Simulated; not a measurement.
# NbPt3S4: a short molecular-dynamics run

Aim: set NbPt3S4 (an element-swapped structure, 8 atoms, not relaxed) in motion for 20 steps of 1 fs under a Langevin thermostat and barostat at 900 K and 10 GPa, and see how temperature, energy and positions respond.

Program: an electronic-structure code. Level of theory: DFT PBEsol, plane waves, PAW, scalar-relativistic, no spin polarisation. These are calculated values, not measurements.

## Step 1: Starting point

The cell holds 8 atoms (NbPt3S4): a = 5.532 Å, b = 5.532 Å, c = 5.532 Å, α = 90.00°, β = 90.00°, γ = 90.00°.

Coordinates:

```
Pt Nb S
1.0
     5.53162    0.00000    0.00000
     0.00000    5.53162    0.00000
     0.00000    0.00000    5.53162
Pt Nb S
3 1 4
Cartesian
  2.7658 0.0000 0.0000
  0.0000 2.7658 0.0000
  0.0000 0.0000 2.7658
  0.0000 0.0000 0.0000
  1.3420 1.3420 1.3420
  1.3420 4.1897 4.1897
  4.1897 4.1897 1.3420
  4.1897 1.3420 4.1897
```

## Step 2: The run

The input, input.yaml:

```yaml
crystal:
  lattice:
    - [5.531624, 0.0, 0.0]
    - [0.0, 5.531624, 0.0]
    - [0.0, 0.0, 5.531624]
  atoms:
    - { symbol: Pt, position: [0.5, 0.0, 0.0] }
    - { symbol: Pt, position: [0.0, 0.5, 0.0] }
    - { symbol: Pt, position: [0.0, 0.0, 0.5] }
    - { symbol: Nb, position: [0.0, 0.0, 0.0] }
    - { symbol: S, position: [0.2426, 0.2426, 0.2426] }
    - { symbol: S, position: [0.2426, 0.7574, 0.7574] }
    - { symbol: S, position: [0.7574, 0.7574, 0.2426] }
    - { symbol: S, position: [0.7574, 0.2426, 0.7574] }
kpoints:
  mp_grid: { grid: [3, 3, 3] }
magnetization:
  spin_polarized: false
scf:
  occupations: { method: fermi_dirac, width: 0.05 }
hamiltonian:
  pseudopotentials: { kind: paw }
  xc: pbesol
basis:
  ecutwfc: 420
md:
  timestep: 1.0
  n_steps: 20
  ensemble: npt_langevin
  temperature: 900.0
  initial_velocities: maxwell_boltzmann
  seed: 957715
  pressure: 10.0
```

Command:

```
$ dft run input.yaml --threads 2 --pin off --max-ram 2560MiB --backend cpu --events-out ev --progress --plain --runs-dir out
```

Output, shortened:

```text
Warning: md: disabling space-group detection — thermal motion breaks the input geometry's symmetry, so no spatial operation reduces the k-mesh or symmetrises the density; time reversal is kept, so that k and −k are solved as one point where they differ and the mesh holds both, and exact [...]
Warning: RAYON_NUM_THREADS=2 ignored (pool sized by the plan → 2); use --threads N
[...]
Pseudopotentials: kind: paw
Pseudopotential: Pt, paw, valence charge 18, recommended cutoff 420 eV (normal), Pt.paw
Pseudopotential: Nb, paw, valence charge 13, recommended cutoff 420 eV (normal), Nb.paw
Pseudopotential: S, paw, valence charge 6, recommended cutoff 420 eV (normal), S.paw
Functional definition: PBEsol
[...]
Crystal: 8 atoms, lattice volume = 169.261 Å³
Basis set: ecut = 420 eV (smoothed over ±3.0 %; plane waves to 437.0 eV, density to 1747.9 eV), 3431 PW (Γ), exchange–correlation on 80×80×80 points (8 copies of the dense FFT grid, shifted against one another)
Bands: 55, of which v1, the nominal top of the filled ones, is band 46 counted from 1 (45 counted from 0)
Symmetry: 1 space group operations
k-points: 14 of 27 (time reversal used)
[...]
SCF iter   1: F=—  HF=-45189.456526 eV  |F-HF|=—  |Δ(HF+E_count)|=         —  Δρ=5.87e-3  dr2=8.63e-2  ethr=1.77e-3  ⟨swp⟩=6.2  Hψ=2860  notcnv=0  defer=20
[...]
md step     0: t =     0.00 fs  T =   787.5 K  F+E_penalty+E_count = -45189.44897406 eV  E_kin = 0.814338 eV  conserved = -45178.46814404 eV  P_inst = 5.2261 GPa  V = 169.2614 Å³  selection 1  (10 SCF iters)
[...]
md step     1: t =     1.00 fs  T =   923.3 K  F+E_penalty+E_count = -45189.45419747 eV  E_kin = 0.954744 eV  conserved = -45178.46820622 eV  P_inst = 5.0748 GPa  V = 169.2657 Å³  selection 1  (8 SCF iters)
[...]
SCF iter   1: F=—  HF=-45189.456602 eV  |F-HF|=—  |Δ(HF+E_count)|=         —  Δρ=8.48e-4  dr2=1.39e-3  ethr=1.37e-6  ⟨swp⟩=2.2  Hψ=3540  notcnv=0
```

## Step 3: The log goes on

The log, continued, shortened:

```text
[...]
SCF iter   2: F=—  HF=-45189.456416 eV  |F-HF|=—  |Δ(HF+E_count)|=   1.86e-4  Δρ=3.55e-4  dr2=3.24e-4  ethr=1.37e-6  ⟨swp⟩=2.2  Hψ=1154  notcnv=0
[...]
md step     2: t =     2.00 fs  T =  1043.2 K  F+E_penalty+E_count = -45189.45633172 eV  E_kin = 1.078786 eV  conserved = -45178.46824051 eV  P_inst = 4.8936 GPa  V = 169.2563 Å³  selection 1  (8 SCF iters)
[...]
md step     6: t =     6.00 fs  T =   956.9 K  F+E_penalty+E_count = -45189.42549541 eV  E_kin = 0.989560 eV  conserved = -45178.46814506 eV  P_inst = 3.9604 GPa  V = 168.9800 Å³  selection 1  (6 SCF iters)
[...]
md step    10: t =    10.00 fs  T =   699.6 K  F+E_penalty+E_count = -45189.34946557 eV  E_kin = 0.723468 eV  conserved = -45178.46797059 eV  P_inst = 3.5055 GPa  V = 168.2516 Å³  selection 1  (8 SCF iters)
[...]
  atom   4  Nb     0.27864123    -1.59000344    -0.14751181
  atom   5  S      0.18476869     0.94081085     0.41632169
  atom   6  S     -0.08805111     1.07960180     0.27931815
  atom   7  S      0.93055579    -0.53884730     0.21666633
  atom   8  S     -0.12870707     0.63498620    -1.10787119
[...]
--- Stress (GPa, compression-positive) ---
        6.312527       1.096103       0.808915
        1.096103       5.644808      -1.957266
        0.808915      -1.957266       5.585607
  P = ⅓ Tr σ = 5.8476 GPa (58.476 kbar)
--- MD trajectory: 20 steps, t = 0.0 → 20.0 fs ---
  final state: T = 580.7 K   F+E_penalty+E_count = -45189.06137233 eV   E_kin = 0.600536 eV
  conserved energy: peak-to-peak 3.502e-4 eV (4.377e-5 eV/atom) over 20.0 fs
  cell: V = 162.8777 Å³ at the end; means of 21 rows, the approach among them: V = 167.3896 Å³, P_inst = 4.4091 GPa
  mean static stress (GPa): xx 4.1507  yy 3.8256  zz 3.6754  yz -1.1689  xz 0.4809  xy 0.7967
  the result is of one more SCF, on plane waves selected at the last cell: its energy does not rank with the rows'
```

It took 2.1 min on 2 threads of Arm Neoverse V2, shared host; peak memory 0.54 GiB.

## Step 4: What the atoms did

The trajectory, every 2 steps (energies from step 0); msd is the mean square displacement from the start, the centre of mass held:

```
time (fs)  T (K)  potential energy change (meV/atom)  conserved energy change (meV/atom)  volume (Å³/atom)  pressure (GPa)  msd S (Å²)  msd Pt (Å²)  msd Nb (Å²)
      0.0    788                                 0.0                                0.00             21.16             5.2       0.000        0.000        0.000
      2.0   1043                                -0.9                               -0.01             21.16             4.9       0.000        0.000        0.000
      4.0   1008                                 0.0                               -0.01             21.15             4.4       0.001        0.000        0.000
      6.0    957                                 2.9                                0.00             21.12             4.0       0.003        0.000        0.000
      8.0    870                                 7.4                                0.01             21.08             3.7       0.006        0.001        0.000
     10.0    700                                12.4                                0.02             21.03             3.5       0.008        0.001        0.000
     12.0    647                                17.8                                0.03             20.95             3.6       0.011        0.002        0.000
     14.0    758                                23.9                                0.02             20.83             4.0       0.013        0.002        0.001
     16.0    692                                30.9                                0.02             20.69             4.5       0.016        0.003        0.001
     18.0    615                                39.1                                0.01             20.54             5.2       0.019        0.004        0.001
     20.0    581                                48.5                                0.00             20.36             6.2       0.021        0.005        0.001
```

time (fs), T (K) and a bar:
```
      0.0        788 ############
      1.0        923 ####################
      2.0       1043 ###########################
      3.0       1098 ##############################
      4.0       1008 #########################
      5.0       1000 ########################
      6.0        957 ######################
      7.0        951 #####################
      8.0        870 #################
      9.0        752 ##########
     10.0        700 #######
     11.0        655 ####
     12.0        647 ####
     13.0        673 #####
     14.0        758 ##########
     15.0        742 #########
     16.0        692 ######
     17.0        695 #######
     18.0        615 ##
     19.0        596 #
     20.0        581
```

Pair distribution over the second half of the run:

```
r (Å)  g Pt–S
 0.68    0.00
 0.84    0.00
 1.00    0.00
 1.16    0.00
 1.32    0.00
 1.48    0.00
 1.64    0.00
 1.80    0.00
 1.96    0.00
 2.12    0.00
 2.28    5.31
 2.44    9.23
 2.60    0.00
```

First peaks of g(r) (not always the tallest), and, where a minimum follows, the mean number of second-named atoms round a first-named one up to the next minimum:

```
pair  peak (Å)  height  minimum (Å)  neighbours
Pt–S      2.36     9.6            -           -
```

## Step 5: Snapshots as a file

Extended XYZ, with forces in eV/Å:

```xyz
8
Lattice="5.532 0.000 0.000 0.000 5.532 0.000 0.000 0.000 5.532" Properties=species:S:1:pos:R:3:forces:R:3 pbc="T T T" time_fs=2.0 T=1043 dE=-0.0074
Pt    2.767   -0.003   -0.003   -0.094   -0.051   -0.024
Pt   -0.005    2.767   -0.002   -0.022    0.003    0.065
Pt    0.008    0.003    2.770   -0.006   -0.029    0.028
Nb   -0.002    0.002    0.002    0.116   -0.214   -0.100
S     1.348    1.338    1.340    0.211    0.292    0.261
S     1.348    4.160    4.185    0.116    0.031   -0.136
S     4.178    4.195    1.347   -0.138   -0.268    0.243
S     4.180    1.344    4.198   -0.184    0.235   -0.337
8
Lattice="5.530 0.000 0.000 0.000 5.530 0.000 0.000 0.000 5.530" Properties=species:S:1:pos:R:3:forces:R:3 pbc="T T T" time_fs=5.0 T=1000 dE=0.0098
Pt    2.767   -0.009   -0.008   -0.227   -0.119   -0.076
Pt   -0.011    2.769   -0.005   -0.070    0.010    0.170
Pt    0.023    0.008    2.774   -0.009   -0.072    0.061
Nb   -0.003    0.004    0.006    0.265   -0.495   -0.177
S     1.363    1.335    1.339    0.095    0.304    0.242
S     1.357    4.112    4.175   -0.056    0.448    0.029
S     4.155    4.203    1.357    0.097   -0.288    0.188
S     4.168    1.345    4.208   -0.093    0.212   -0.438
8
Lattice="5.525 0.000 0.000 0.000 5.525 0.000 0.000 0.000 5.525" Properties=species:S:1:pos:R:3:forces:R:3 pbc="T T T" time_fs=8.0 T=870 dE=0.0594
Pt    2.766   -0.015   -0.012   -0.381   -0.187   -0.121
Pt   -0.018    2.768   -0.007   -0.098    0.060    0.255
Pt    0.037    0.013    2.775   -0.022   -0.115    0.108
Nb   -0.002    0.006    0.010    0.398   -0.760   -0.217
S     1.376    1.331    1.339    0.023    0.335    0.223
S     1.365    4.066    4.157   -0.172    0.765    0.177
S     4.132    4.208    1.368    0.296   -0.334    0.152
S     4.157    1.343    4.217   -0.045    0.236   -0.577
8
Lattice="5.521 0.000 0.000 0.000 5.521 0.000 0.000 0.000 5.521" Properties=species:S:1:pos:R:3:forces:R:3 pbc="T T T" time_fs=10.0 T=700 dE=0.0995
Pt    2.766   -0.019   -0.013   -0.471   -0.240   -0.140
Pt   -0.022    2.766   -0.007   -0.113    0.084    0.290
Pt    0.046    0.016    2.775   -0.035   -0.150    0.136
Nb   -0.002    0.007    0.012    0.446   -0.932   -0.224
S     1.382    1.325    1.338    0.007    0.391    0.229
S     1.369    4.040    4.144   -0.222    0.904    0.256
S     4.118    4.207    1.377    0.408   -0.351    0.114
S     4.149    1.337    4.220   -0.020    0.294   -0.661
8
Lattice="5.513 0.000 0.000 0.000 5.513 0.000 0.000 0.000 5.513" Properties=species:S:1:pos:R:3:forces:R:3 pbc="T T T" time_fs=12.0 T=647 dE=0.1428
Pt    2.765   -0.024   -0.015   -0.558   -0.275   -0.162
Pt   -0.025    2.763   -0.008   -0.128    0.107    0.315
Pt    0.055    0.019    2.773   -0.057   -0.174    0.170
Nb   -0.002    0.007    0.016    0.469   -1.052   -0.243
S     1.386    1.321    1.338    0.015    0.448    0.233
S     1.370    4.017    4.127   -0.242    0.987    0.319
S     4.101    4.204    1.385    0.500   -0.390    0.098
S     4.139    1.332    4.218    0.001    0.349   -0.731
8
Lattice="5.497 0.000 0.000 0.000 5.497 0.000 0.000 0.000 5.497" Properties=species:S:1:pos:R:3:forces:R:3 pbc="T T T" time_fs=15.0 T=742 dE=0.2187
Pt    2.758   -0.033   -0.018   -0.633   -0.325   -0.220
Pt   -0.028    2.755   -0.009   -0.167    0.140    0.369
Pt    0.070    0.026    2.767   -0.113   -0.227    0.205
Nb    0.002    0.008    0.021    0.398   -1.253   -0.249
S     1.395    1.312    1.337    0.055    0.591    0.281
S     1.368    3.982    4.101   -0.211    1.070    0.349
S     4.070    4.189    1.394    0.668   -0.416    0.098
S     4.122    1.325    4.209    0.004    0.420   -0.834
8
Lattice="5.477 0.000 0.000 0.000 5.477 0.000 0.000 0.000 5.477" Properties=species:S:1:pos:R:3:forces:R:3 pbc="T T T" time_fs=18.0 T=615 dE=0.3132
Pt    2.749   -0.043   -0.021   -0.697   -0.369   -0.293
Pt   -0.033    2.746   -0.009   -0.206    0.177    0.445
Pt    0.083    0.033    2.762   -0.174   -0.286    0.209
Nb    0.006    0.010    0.025    0.313   -1.464   -0.204
S     1.402    1.300    1.334    0.127    0.784    0.362
S     1.366    3.948    4.077   -0.146    1.100    0.318
S     4.034    4.169    1.399    0.833   -0.468    0.144
S     4.104    1.316    4.196   -0.050    0.526   -0.982
8
Lattice="5.461 0.000 0.000 0.000 5.461 0.000 0.000 0.000 5.461" Properties=species:S:1:pos:R:3:forces:R:3 pbc="T T T" time_fs=20.0 T=581 dE=0.3876
Pt    2.741   -0.049   -0.022   -0.737   -0.389   -0.358
Pt   -0.035    2.738   -0.010   -0.225    0.191    0.500
Pt    0.091    0.038    2.757   -0.215   -0.328    0.201
Nb    0.009    0.009    0.028    0.279   -1.590   -0.148
S     1.405    1.291    1.333    0.185    0.941    0.416
S     1.363    3.927    4.060   -0.088    1.080    0.279
S     4.009    4.155    1.401    0.931   -0.539    0.217
S     4.093    1.308    4.187   -0.129    0.635   -1.108
```

## Step 6: What came out

| quantity | value |
| --- | --- |
| length | 20 steps of 1 fs |
| temperature, first and last step | 788 and 581 K |
| temperature, second half | mean 668 K, from 581 to 758 K |
| potential energy, second half | +29 meV/atom from the start |
| largest change of the conserved energy | 0.03 meV/atom |
| volume, first and last step | 21.16 and 20.36 Å³/atom |
| mean square displacement, second half | S 0.015, Pt 0.003, Nb 0.001 Å² |

Against a set 900 K the second half averages 668 K with a spread of 54 K (in equilibrium 8 atoms would scatter by about 260 K, over a far longer run); 29 meV/atom has gone into potential energy, and a thermostat that acts over some 100 fs has not made it up in 20 fs. The conserved energy strays from its start by at most 0.03 meV/atom, under 0.1 % of the mean kinetic energy, which is good for a step of 1 fs. The farthest move is 0.22 Å, against a mean nearest distance of 2.3 Å at the start: no atom has changed site so far. The volume changes by -3.8 % from first to last step, and is still moving at the end, so it is no equilibrium value. 20 fs on 8 atoms is far too short and small for converged averages.
